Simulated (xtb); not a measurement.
# One shape, several levels: C2H3BS2 (SMILES B1SC=CS1)

Aim: a comparison of 3 runs (GFN-FF, GFN2-xTB, GFN1-xTB) of C2H3BS2. 

Program for the calculation: xtb 6.7.1.

### Step 1. The molecule

The species is C2H3BS2 (8 atoms), meant as a singlet with charge 0. SMILES: `B1SC=CS1`. The shape is that of a GFN2-xTB optimisation.

Bond lengths: B1–S2 1.777 Å, S2–C3 1.744 Å, C3–C4 1.335 Å, B1–S5 1.777 Å, C4–S5 1.744 Å, B1–H6 1.161 Å, C3–H7 1.075 Å, C4–H8 1.075 Å. Some angles: B1–S2–C3 95.0°, S2–B1–S5 113.8°, S2–C3–C4 118.1°, C3–C4–S5 118.1°, B1–S5–C4 95.0°, S2–B1–H6 123.1°, S5–B1–H6 123.1°, S2–C3–H7 116.8°, C4–C3–H7 125.1°, C3–C4–H8 125.0°.

### Step 2. Energy and gradient at GFN-FF (run 1)

File geom.xyz:

```xyz
8

B     -0.560060     1.468130    -0.006380
S      1.105550     1.067510     0.464390
C      0.925880    -0.648420     0.212480
C     -0.257980    -1.101940    -0.205770
S     -1.534690     0.056400    -0.469200
H     -0.973440     2.552770    -0.011640
H      1.787080    -1.260590     0.409310
H     -0.492340    -2.133860    -0.393190
```

Command:

```console
$ xtb geom.xyz --chrg 0 --gff --grad --parallel 1 > out.txt 2> xtb.err
```

Log:

```text
* xtb version 6.7.1
[...]
         ::                     SUMMARY                     ::
         :::::::::::::::::::::::::::::::::::::::::::::::::::::
         :: total energy              -1.150513772113 Eh    ::
         :: gradient norm              0.015209999890 Eh/a0 ::
         ::.................................................::
         :: bond energy               -1.212621692857 Eh    ::
         :: angle energy               0.005295617388 Eh    ::
         :: torsion energy             0.000000236977 Eh    ::
         :: repulsion energy           0.065654714070 Eh    ::
         :: electrostat energy        -0.004118630305 Eh    ::
         :: dispersion energy         -0.004846835873 Eh    ::
         :: HB energy                  0.000000000000 Eh    ::
         :: XB energy                  0.000000000000 Eh    ::
         :: bonded atm energy          0.000122818488 Eh    ::
         :: external energy            0.000000000000 Eh    ::
         :: add. restraining           0.000000000000 Eh    ::
         :: total charge               0.000000000000 e     ::
[...]
molecular dipole:
                 x           y           z       tot (Debye)
 q only:        0.064      -0.167       0.001       0.454
           -------------------------------------------------
          | TOTAL ENERGY               -1.150513772113 Eh   |
          | GRADIENT NORM               0.015209999890 Eh/α |
           -------------------------------------------------
########################################################################
[WARNING] Runtime exception occurred
-1- gfnff_setup: Could not read topology file.
########################################################################
[...]
```

Standard error:

```text
normal termination of xtb
```

Run time: 0.013 s. Hardware: 1 thread of Arm Neoverse V1, shared host.

### Step 3. Energy and forces at GFN2-xTB (run 2)

File coord:

```
$coord
     -1.058360013358      2.774363615347     -0.012056452675  b
      2.089186717080      2.017301535299      0.877569915015  s
      1.749659624269     -1.225336213730      0.401529006960  c
     -0.487511545631     -2.082364805770     -0.388848944664  c
     -2.900143786202      0.106580553429     -0.886659497674  s
     -1.839534998756      4.824036159161     -0.021996412091  h
      3.377091762796     -2.382169855442      0.773483800071  h
     -0.930387760198     -4.032410988294     -0.743021414942  h
$end
```

Command:

```console
$ xtb coord --json --gfn 2 --grad --parallel 1 > coord.out
```

Log:

```text
* xtb version 6.7.1
[...]
          :  # basis functions                  35          :
[...]
          :  # electrons                        26          :
[...]
          :  Hamiltonian                  GFN2-xTB          :
[...]
          :  net charge                          0          :
          :  unpaired electrons                  0          :
[...]
   *** convergence criteria satisfied after 13 iterations ***
[...]
         ::                     SUMMARY                     ::
         :::::::::::::::::::::::::::::::::::::::::::::::::::::
         :: total energy             -13.563947960156 Eh    ::
         :: gradient norm              0.000261648238 Eh/a0 ::
         :: HOMO-LUMO gap              4.125381350218 eV    ::
         ::.................................................::
         :: SCC energy               -13.709064871565 Eh    ::
         :: -> isotropic ES            0.025927351926 Eh    ::
         :: -> anisotropic ES          0.000913334449 Eh    ::
         :: -> anisotropic XC          0.005006571828 Eh    ::
         :: -> dispersion             -0.006571653799 Eh    ::
         :: repulsion energy           0.145116911409 Eh    ::
         :: add. restraining           0.000000000000 Eh    ::
         :: total charge               0.000000000000 e     ::
         :::::::::::::::::::::::::::::::::::::::::::::::::::::
[...]
        13        2.0000           -0.3946511             -10.7390 (HOMO)
        14                         -0.2430461              -6.6136 (LUMO)
[...]
     #   Z          covCN         q      C6AA      α(0)
     1   5          2.745     0.285    17.176     6.938
     2  16          2.124    -0.145   147.142    20.416
     3   6          2.977    -0.015    28.370     8.737
     4   6          2.977    -0.015    28.371     8.737
     5  16          2.124    -0.145   147.145    20.416
     6   1          0.942    -0.084     5.025     3.505
     7   1          0.926     0.059     2.212     2.326
     8   1          0.926     0.059     2.212     2.326
[...]
molecular dipole:
                 x           y           z       tot (Debye)
 q only:        0.096      -0.252       0.001
   full:        0.155      -0.408       0.002       1.109
molecular quadrupole (traceless):
[...]
          | TOTAL ENERGY              -13.563947960156 Eh   |
          | GRADIENT NORM               0.000261648238 Eh/α |
          | HOMO-LUMO GAP               4.125381350218 eV   |
           -------------------------------------------------
[...]
```

Standard error:

```text
normal termination of xtb
```

Run time: 0.026 s. Hardware: 1 thread of Arm Neoverse V1, shared host.

### Step 4. Energy and forces at GFN1-xTB (run 3)

File geom.xyz:

```xyz
8

B     -0.56006000     1.46813000    -0.00638000
S      1.10555000     1.06751000     0.46439000
C      0.92588000    -0.64842000     0.21248000
C     -0.25798000    -1.10194000    -0.20577000
S     -1.53469000     0.05640000    -0.46920000
H     -0.97344000     2.55277000    -0.01164000
H      1.78708000    -1.26059000     0.40931000
H     -0.49234000    -2.13386000    -0.39319000
```

Command:

```console
$ xtb geom.xyz --chrg 0 --json --gfn 1 --grad -P 1 | tee out.txt
```

Log:

```text
* xtb version 6.7.1
[...]
          :  # basis functions                  38          :
[...]
          :  # electrons                        26          :
[...]
          :  Hamiltonian                  GFN1-xTB          :
[...]
          :  net charge                          0          :
          :  unpaired electrons                  0          :
[...]
   *** convergence criteria satisfied after 9 iterations ***
[...]
         ::                     SUMMARY                     ::
         :::::::::::::::::::::::::::::::::::::::::::::::::::::
         :: total energy             -14.673596555902 Eh    ::
         :: gradient norm              0.014986311852 Eh/a0 ::
         :: HOMO-LUMO gap              4.564295646621 eV    ::
         ::.................................................::
         :: SCC energy               -14.826679901994 Eh    ::
         :: -> electrostatic           0.004219888343 Eh    ::
         :: repulsion energy           0.156670791562 Eh    ::
         :: dispersion energy         -0.003587445470 Eh    ::
         :: halogen bond corr.         0.000000000000 Eh    ::
         :: add. restraining           0.000000000000 Eh    ::
         :: total charge               0.000000000000 e     ::
         :::::::::::::::::::::::::::::::::::::::::::::::::::::
[...]
        13        2.0000           -0.4097392             -11.1496 (HOMO)
        14                         -0.2420045              -6.5853 (LUMO)
[...]
     #   Z sym  total        # sym  WBO       # sym  WBO       # sym  WBO
 ---------------------------------------------------------------------------
     1   5      3.478 --     2      1.224     5      1.223     6      0.959
     2  16      2.460 --     1      1.224     3      1.088
     3   6      3.969 --     4      1.793     2      1.088     7      0.971
     4   6      3.969 --     3      1.793     5      1.088     8      0.972
     5  16      2.459 --     1      1.223     4      1.088
     6   1      0.995 --     1      0.959
     7   1      1.006 --     3      0.971
     8   1      1.006 --     4      0.972
 ---------------------------------------------------------------------------
[...]
          | TOTAL ENERGY              -14.673596555902 Eh   |
          | GRADIENT NORM               0.014986311852 Eh/α |
          | HOMO-LUMO GAP               4.564295646621 eV   |
           -------------------------------------------------
[...]
```

Standard error:

```text
normal termination of xtb
```

Wall time 0.021 s (1 thread of Arm Neoverse V1, shared host).

### Step 5. All runs side by side

```csv
run,level,energy (Eh),dipole moment (D),dispersion energy (kJ/mol),largest force (eV/Å),wall time
1,GFN-FF,-1.150514,0.45,-12.73,0.466,0.013 s
2,GFN2-xTB,-13.563948,1.11,-17.25,0.006,0.026 s
3,GFN1-xTB,-14.673597,0.99,-9.42,0.407,0.021 s
```

### Step 6. Results

| quantity | value |
| --- | --- |
| run 3: total energy | -14.67360 Eh |
| run 3: dipole moment | 0.99 D |
| run 3: HOMO energy | -11.15 eV |
| run 3: LUMO energy | -6.59 eV |
| run 3: HOMO–LUMO gap | 4.56 eV |
| run 3: dispersion energy | -9.42 kJ/mol |
| run 3: largest force on an atom | 0.407 eV/Å |

What this shows: The dipole moment (its size) runs from 0.45 D (GFN-FF) to 1.11 D (GFN2-xTB). Force-field and semi-empirical energies have zeros of their own, so their totals don't compare. All runs together took 0.06 s, the longest 0.026 s.
